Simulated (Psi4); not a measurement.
# One shape, several levels: CH5BN2 (SMILES NC1BN1)

We compute a comparison of 3 runs (HF/cc-pVDZ, MP2/cc-pVDZ, CCSD/cc-pVDZ) of CH5BN2. 

Program for the calculation: Psi4 1.11.

## Step 1: The system as given

CH5BN2 has 9 atoms, charge 0, and is taken as a singlet. SMILES: `NC1BN1`. The N1–H6 distance was set to 1.313 Å, away from the relaxed value.

Bond lengths: N1–C2 1.431 Å, C2–B3 1.561 Å, C2–N4 1.467 Å, B3–N4 1.341 Å, N1–H5 1.010 Å, C2–H7 1.092 Å, B3–H8 1.184 Å, N4–H9 1.004 Å. Some angles: N1–C2–B3 121.1°, N1–C2–N4 117.3°, B3–C2–N4 52.5°, C2–B3–N4 60.2°, C2–N4–B3 67.4°, N1–C2–H7 115.1°, B3–C2–H7 121.0°, N4–C2–H7 113.6°, C2–N1–H5 112.4°, C2–B3–H8 154.8°. A long bond or contact: N1–H6 1.313 Å.

## Step 2: Energy and forces at HF/cc-pVDZ (run 1)

Contents of calc.inp:

```
memory 2.2 GB

molecule molecule1 {
  0 1
  N      0.362742     0.999938    -0.565059
  C     -0.144358    -0.271662    -0.146759
  B      0.811042    -1.388562     0.378741
  N      0.089342    -0.664362     1.247041
  H      1.003842     0.922938    -1.341459
  H     -0.589900     1.842600    -0.892400
  H     -1.146558    -0.511662    -0.507159
  H      1.634042    -2.233462     0.270241
  H     -0.172958    -0.297662     2.143841
  units angstrom
  symmetry c1
  no_reorient
  no_com
}

set basis cc-pVDZ
set puream true
set e_convergence 1e-09
set d_convergence 1e-08
set scf_type pk

e, wfn = gradient("scf", return_wfn=True)
print_variables()
```

The run is started by

```
$ psi4 calc.inp calc.out -n 1
```

calc.out:

```text
[...]
  Running in c1 symmetry.
[...]
  Nuclear repulsion =  108.231898851489916
[...]
  Multiplicity = 1
[...]
  Nalpha       = 15
  Nbeta        = 15
[...]
    Number of basis functions: 81
[...]
   @RHF iter   1:  -174.15957146341449   -6.54706e-01   5.71725e-03 ADIIS/DIIS
[...]
   @RHF iter  13:  -174.28290542217977   -3.04112e-12   4.57864e-09 DIIS
[...]
  @RHF Final Energy:  -174.28290542217977
   => Energetics <=
    Nuclear Repulsion Energy =            108.2318988514899161
    One-Electron Energy =                -450.2152871325262140
    Two-Electron Energy =                 167.7004828588565317
    Total Energy =                       -174.2829054221797662
[...]
  -Total Gradient:
     Atom            X                  Y                   Z
    ------   -----------------  -----------------  -----------------
       1        0.072740279514    -0.075968132109     0.019992145724
       2        0.008874986752     0.000684908795     0.001605866806
       3       -0.002364587040    -0.000551673049    -0.004434255873
       4        0.003171306329    -0.004123555756    -0.000900843087
       5        0.010737830695    -0.004104331176     0.002244929778
       6       -0.088507122066     0.080225062708    -0.025363547265
       7       -0.002118955793     0.000032086703    -0.000578178057
       8       -0.000188869653     0.000632985106     0.000716163201
       9       -0.002344868738     0.003172648777     0.006717718772
[...]
```

Wall time 9.3 s (1 thread of Intel Xeon Platinum 8124M at 3.00GHz (Skylake/Cascade Lake), shared host); peak memory 0.28 GiB.

## Step 3: The energy at MP2/cc-pVDZ (run 2)

Contents of job.inp:

```
memory 2200 mb

molecule {
  0 1
  N      0.362742     0.999938    -0.565059
  C     -0.144358    -0.271662    -0.146759
  B      0.811042    -1.388562     0.378741
  N      0.089342    -0.664362     1.247041
  H      1.003842     0.922938    -1.341459
  H     -0.589900     1.842600    -0.892400
  H     -1.146558    -0.511662    -0.507159
  H      1.634042    -2.233462     0.270241
  H     -0.172958    -0.297662     2.143841
  symmetry c1
}

set {
  basis cc-pVDZ
  puream true
  e_convergence 1e-09
  d_convergence 1e-08
  scf_type pk
  num_frozen_docc 4
  mp2_type conv
}

e_tot, wfn = energy("mp2", return_wfn=True)
```

The run is started by

```
$ psi4 -i job.inp -o job.out -n 1
```

job.out:

```text
[...]
  Running in c1 symmetry.
[...]
  Nuclear repulsion =  108.231898851489916
[...]
  Multiplicity = 1
[...]
  Nalpha       = 15
  Nbeta        = 15
[...]
    Number of basis functions: 81
[...]
   @RHF iter   1:  -174.15957146341421   -6.54706e-01   5.71725e-03 ADIIS/DIIS
[...]
   @RHF iter  13:  -174.28290542217971   -3.09797e-12   4.57864e-09 DIIS
[...]
  @RHF Final Energy:  -174.28290542217971
   => Energetics <=
    Nuclear Repulsion Energy =            108.2318988514899161
    One-Electron Energy =                -450.2152871325250771
    Two-Electron Energy =                 167.7004828588554517
    Total Energy =                       -174.2829054221797094
[...]
 Multipole Moments:
 ------------------------------------------------------------------------------------
     Multipole            Electronic (a.u.)      Nuclear  (a.u.)        Total (a.u.)
 ------------------------------------------------------------------------------------
 L = 1.  Multiply by 2.5417464519 to convert [e a0] to [Debye]
 Dipole X            :          0.7115457           -1.0403018           -0.3287561
 Dipole Y            :         -1.9343544            2.0028573            0.0685029
 Dipole Z            :          1.3499211           -1.4430373           -0.0931162
 Magnitude           :                                                    0.3484880
[...]
	SCS-MP2 Total Energy (a.u.)        :  -174.83848069158739
	SOS-MP2 Total Energy (a.u.)        :  -174.79193744611780
	SCSN-MP2 Total Energy (a.u.)       :  -174.52865375825903
[...]
	SOS-PI-MP2 Total Energy (a.u.)     :  -174.87677611677415
[...]
	MP2 Total Energy (a.u.)            :  -174.84672851187017
[...]
```

It took 7.2 s on 1 thread of Intel Xeon Platinum 8124M at 3.00GHz (Skylake/Cascade Lake), shared host; peak memory 0.37 GiB.

## Step 4: A single-point energy at CCSD/cc-pVDZ (run 3)

Contents of ch5bn2.xyz:

```xyz
9
CH5BN2
N      0.362742     0.999938    -0.565059
C     -0.144358    -0.271662    -0.146759
B      0.811042    -1.388562     0.378741
N      0.089342    -0.664362     1.247041
H      1.003842     0.922938    -1.341459
H     -0.589900     1.842600    -0.892400
H     -1.146558    -0.511662    -0.507159
H      1.634042    -2.233462     0.270241
H     -0.172958    -0.297662     2.143841
```

Contents of ch5bn2.py:

```python
import psi4

psi4.set_memory('2200 MB')
psi4.set_num_threads(1)
psi4.core.set_output_file('ch5bn2.out', False)

with open('ch5bn2.xyz') as f:
    atoms = ''.join(f.readlines()[2:])
m = psi4.geometry('0 1\n' + atoms + 'symmetry c1')

psi4.set_options({
    'puream': True,
    'e_convergence': 1e-09,
    'd_convergence': 1e-08,
    'scf_type': 'pk',
    'num_frozen_docc': 4,
})

E = psi4.energy('ccsd/cc-pVDZ', molecule=m)
print(f'ccsd/cc-pVDZ energy: {E:.10f} Eh')
```

The run is started by

```
$ python ch5bn2.py
```

ch5bn2.out:

```text
[...]
  Running in c1 symmetry.
[...]
  Nuclear repulsion =  108.231898851489916
[...]
  Multiplicity = 1
[...]
  Nalpha       = 15
  Nbeta        = 15
[...]
    Number of basis functions: 81
[...]
   @RHF iter   1:  -174.15957146341421   -6.54706e-01   5.71725e-03 ADIIS/DIIS
[...]
   @RHF iter  13:  -174.28290542217971   -3.09797e-12   4.57864e-09 DIIS
[...]
  @RHF Final Energy:  -174.28290542217971
   => Energetics <=
    Nuclear Repulsion Energy =            108.2318988514899161
    One-Electron Energy =                -450.2152871325250771
    Two-Electron Energy =                 167.7004828588554517
    Total Energy =                       -174.2829054221797094
[...]
 Multipole Moments:
 ------------------------------------------------------------------------------------
     Multipole            Electronic (a.u.)      Nuclear  (a.u.)        Total (a.u.)
 ------------------------------------------------------------------------------------
 L = 1.  Multiply by 2.5417464519 to convert [e a0] to [Debye]
 Dipole X            :          0.7115457           -1.0403018           -0.3287561
 Dipole Y            :         -1.9343544            2.0028573            0.0685029
 Dipole Z            :          1.3499211           -1.4430373           -0.0931162
 Magnitude           :                                                    0.3484880
[...]
      * MP2 total energy                      = -174.846728511870793
[...]
      * CCSD total energy                     = -174.883214058916224
```

Standard output:

```text
ccsd/cc-pVDZ energy: -174.8832140589 Eh
```

It took 23 s on 1 thread of Intel Xeon Platinum 8124M at 3.00GHz (Skylake/Cascade Lake), shared host; peak memory 0.48 GiB.

## Step 5: Overview of the runs

```
run         level      task  frozen core orbitals  energy (Eh)  HOMO energy (eV)  LUMO energy (eV)  HOMO–LUMO gap (eV)  wall time
  1    HF/cc-pVDZ  gradient                     0  -174.282905            -10.11              3.90               14.00      9.3 s
  2   MP2/cc-pVDZ    energy                     4  -174.846729            -10.11              3.90               14.00      7.2 s
  3  CCSD/cc-pVDZ    energy                     4  -174.883214            -10.11              3.90               14.00       23 s
```

## Step 6: Summary of results

| quantity | value |
| --- | --- |
| run 3: total energy | -174.88321 Eh |
| run 3: HOMO energy (Hartree–Fock orbitals) | -10.11 eV |
| run 3: LUMO energy (Hartree–Fock orbitals) | 3.90 eV |
| run 3: HOMO–LUMO gap (Hartree–Fock orbitals) | 14.00 eV |
| run 3: correlation energy (4 core orbitals frozen) | -600.3 mEh |
| run 3: T1 diagnostic | 0.014 |

Below the HF energy at the same shape and in the same basis (cc-pVDZ): MP2 -563.8 mEh; CCSD -600.3 mEh. All runs together took 40 s, the longest 23 s.
